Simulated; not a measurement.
# NbRu: the cost of one run

Program: an electronic-structure code. Level of theory: DFT, PBE, PAW with the program's default frozen-core files, scalar-relativistic. These are calculated values, not measurements.

## Step 1: The structure to begin with

The structure is tetragonal, space group P4/mmm (No. 123). Conventional cell: a = 3.000 Å, b = 3.000 Å, c = 3.380 Å, α = 90.00°, β = 90.00°, γ = 90.00°. Around Nb (site symmetry 4/mmm) lie 8 Ru at 2.71 Å and 4 Nb at 3.00 Å. Around Ru (site symmetry 4/mmm) lie 8 Nb at 2.71 Å and 4 Ru at 3.00 Å.

Structure file:

```cif
data_structure
_symmetry_space_group_name_H-M 'P4/mmm'
_symmetry_Int_Tables_number 123
_cell_length_a 3.0000
_cell_length_b 3.0000
_cell_length_c 3.3800
_cell_angle_alpha 90.000
_cell_angle_beta 90.000
_cell_angle_gamma 90.000
_cell_volume 30.42
loop_
_atom_site_label
_atom_site_type_symbol
_atom_site_symmetry_multiplicity
_atom_site_Wyckoff_symbol
_atom_site_fract_x
_atom_site_fract_y
_atom_site_fract_z
_atom_site_occupancy
Nb1 Nb 1 a 0.00000 0.00000 0.00000 1
Ru1 Ru 1 d 0.50000 0.50000 0.50000 1
```

The file gives the conventional cell by its symmetry; the runs use the cell typed in the input.

Atoms are numbered in the order of the input: Nb1, Ru2.

## Step 2: Free moments from the typed start, PAW

The input, input.yaml:

```yaml
crystal:
  lattice:
    - [3.0, 0.0, 0.0]
    - [0.0, 3.0, 0.0]
    - [0.0, 0.0, 3.38]
  atoms:
    - { symbol: Nb, position: [0.0, 0.0, 0.0], spin: 1.0 }
    - { symbol: Ru, position: [0.5, 0.5, 0.5], spin: 1.5 }
magnetization:
  spin_polarized: true
kpoints:
  mp_grid: { grid: [13, 13, 11] }
scf:
  occupations: { method: fermi_dirac, width: 0.05 }
  lower_state_search: "off"
hamiltonian:
  xc: pbe
  pseudopotentials: { kind: paw }
output:
  forces: true
  stress: true
  eigenvalues: true
  populations: true
  dos: { projected: true, de: 0.1, e_range: [-8, 5] }
  write_density: true
  write_potential: true
  elf: true
  volumetric_format: npy
```

The run is started by

```
> dft run input.yaml --threads 1 --pin off --max-ram 3072MiB --backend cpu --events-out ev --progress --plain --runs-dir out
```

What time and memory should one allow on 1 thread of Arm Neoverse V1, shared host?

About 30 s, with a peak of 0.42 GiB.
